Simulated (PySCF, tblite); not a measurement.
**C7H10AsN: geometry, infrared bands and NMR shifts**

What infrared bands and NMR shifts should C7H10AsN (`N#CC[C@@H]([AsH2])[C@H]1[C@@H]2C[C@@H]21`) show?

Computed with tblite 0.8.0 and PySCF 2.14.0, with density-fitted response routines of our own, on a single molecule in the gas phase. Atoms are numbered from 0 throughout.

## 1. The molecule as given

19 atoms, charge 0, multiplicity 1; geometry from: force field or distance geometry start.

Bonds of the start (Å): N0–C1 1.16, C1–C2 1.47, C2–C3 1.52, C3–As4 1.99, C3–C5 1.54, C5–C6 1.52, C6–C7 1.52, C7–C8 1.52, C8–C5 1.53, C8–C6 1.54, C2–H9 1.12, C2–H10 1.11, C3–H11 1.12, As4–H12 1.56, As4–H13 1.57, C5–H14 1.10, C6–H15 1.12, C7–H16 1.11, C7–H17 1.11, C8–H18 1.12.

## 2. Optimising the geometry with GFN2-xTB

Job settings and geometry (Å):

```
{"job": {"kind": "relax", "xc": "GFN2-xTB", "basis": "xTB"}, "charge": 0, "multiplicity": 1}
N     -0.796300     3.171900     0.095100
C     -1.430400     2.217000    -0.081200
C     -2.204100     0.987600    -0.280900
C     -1.981700    -0.026100     0.825800
As    -3.284000    -1.513700     0.626600
C     -0.552200    -0.600200     0.776000
C      0.502900     0.153100     1.577900
C      1.413400    -0.798800     2.333900
C     -0.022200    -1.210500     2.070900
H     -3.290700     1.275000    -0.304000
H     -1.950300     0.551200    -1.271700
H     -2.197600     0.442200     1.818300
H     -2.584600    -2.420100     1.688600
H     -2.494900    -2.147100    -0.579600
H     -0.176500    -1.077700    -0.144800
H      0.088800     0.948200     2.253000
H      1.628500    -0.508700     3.382000
H      2.142900    -1.328800     1.682800
H     -0.682800    -1.030900     2.958600
```

On the command line:

```bash
> OMP_NUM_THREADS=1 python probes_run.py task.json out
```

One launch serves the whole session: the jobs run in the order shown.

**Question.** This job is followed by: GFN2-xTB harmonic vibrations, gas phase; GIAO PBE0/pcSseg-1 NMR shielding, non-relativistic, gas phase. What will the session give for the following? strongest single infrared mode (GFN2-xTB); zero-point energy (GFN2-xTB); ¹³C shifts against TMS (PBE0/pcSseg-1); ¹H shifts against TMS (PBE0/pcSseg-1, means over atoms taken as alike); ¹⁵N shifts against NH3 (PBE0/pcSseg-1); ⁷⁵As shifts against AsH3 (PBE0/pcSseg-1); surface potential, least and greatest.

As calculated:

```
                                                              quantity                                                     value
                             strongest single infrared mode (GFN2-xTB)                                     1911 cm⁻¹, 695 km/mol
                                          zero-point energy (GFN2-xTB)                                             90.0 kcal/mol
                                ¹³C shifts against TMS (PBE0/pcSseg-1)              124.7, 54.8, 36.9, 27.0, 23.5, 10.5, 4.5 ppm
¹H shifts against TMS (PBE0/pcSseg-1, means over atoms taken as alike)  3.37, 2.88, 2.54, 2.18, 1.56, 1.38, 1.24, 0.52, 0.30 ppm
                                ¹⁵N shifts against NH3 (PBE0/pcSseg-1)                                                 301.3 ppm
                              ⁷⁵As shifts against AsH3 (PBE0/pcSseg-1)                                                   397 ppm
                                 surface potential, least and greatest                                        -1.77 V and 1.26 V
```

**Reading.** Relaxing lowered the energy by 1.371 eV in 79 steps; the close pair that moved most is As4–H13, from 1.574 to 1.505 Å. No mode is imaginary among the 51: a minimum at this level. The strongest single mode, at 1911 cm⁻¹, moves mainly H13. Unscaled tight-binding wavenumbers are off by several per cent, some by more. Its intensities can rank the bands wrongly. C1 (nitrile carbon) lies farthest downfield among carbon, at 124.7 ppm; this is the usual window of a C≡N carbon, which has no attached hydrogen. At PBE0/pcSseg-1: The largest span, 582 ppm, is at As4, where the paramagnetic term is -1283 ppm. Spin-orbit coupling is left out, which matters for shieldings and couplings at and beside the heavy atoms.

Wall times with 19 atoms in the input: PBE0/pcSseg-1 NMR shielding in PySCF, 1.8 min, on one thread of Intel Xeon Platinum 8259CL. Each time covers all that its run computed. The hosts were shared with other jobs, which can slow a run.
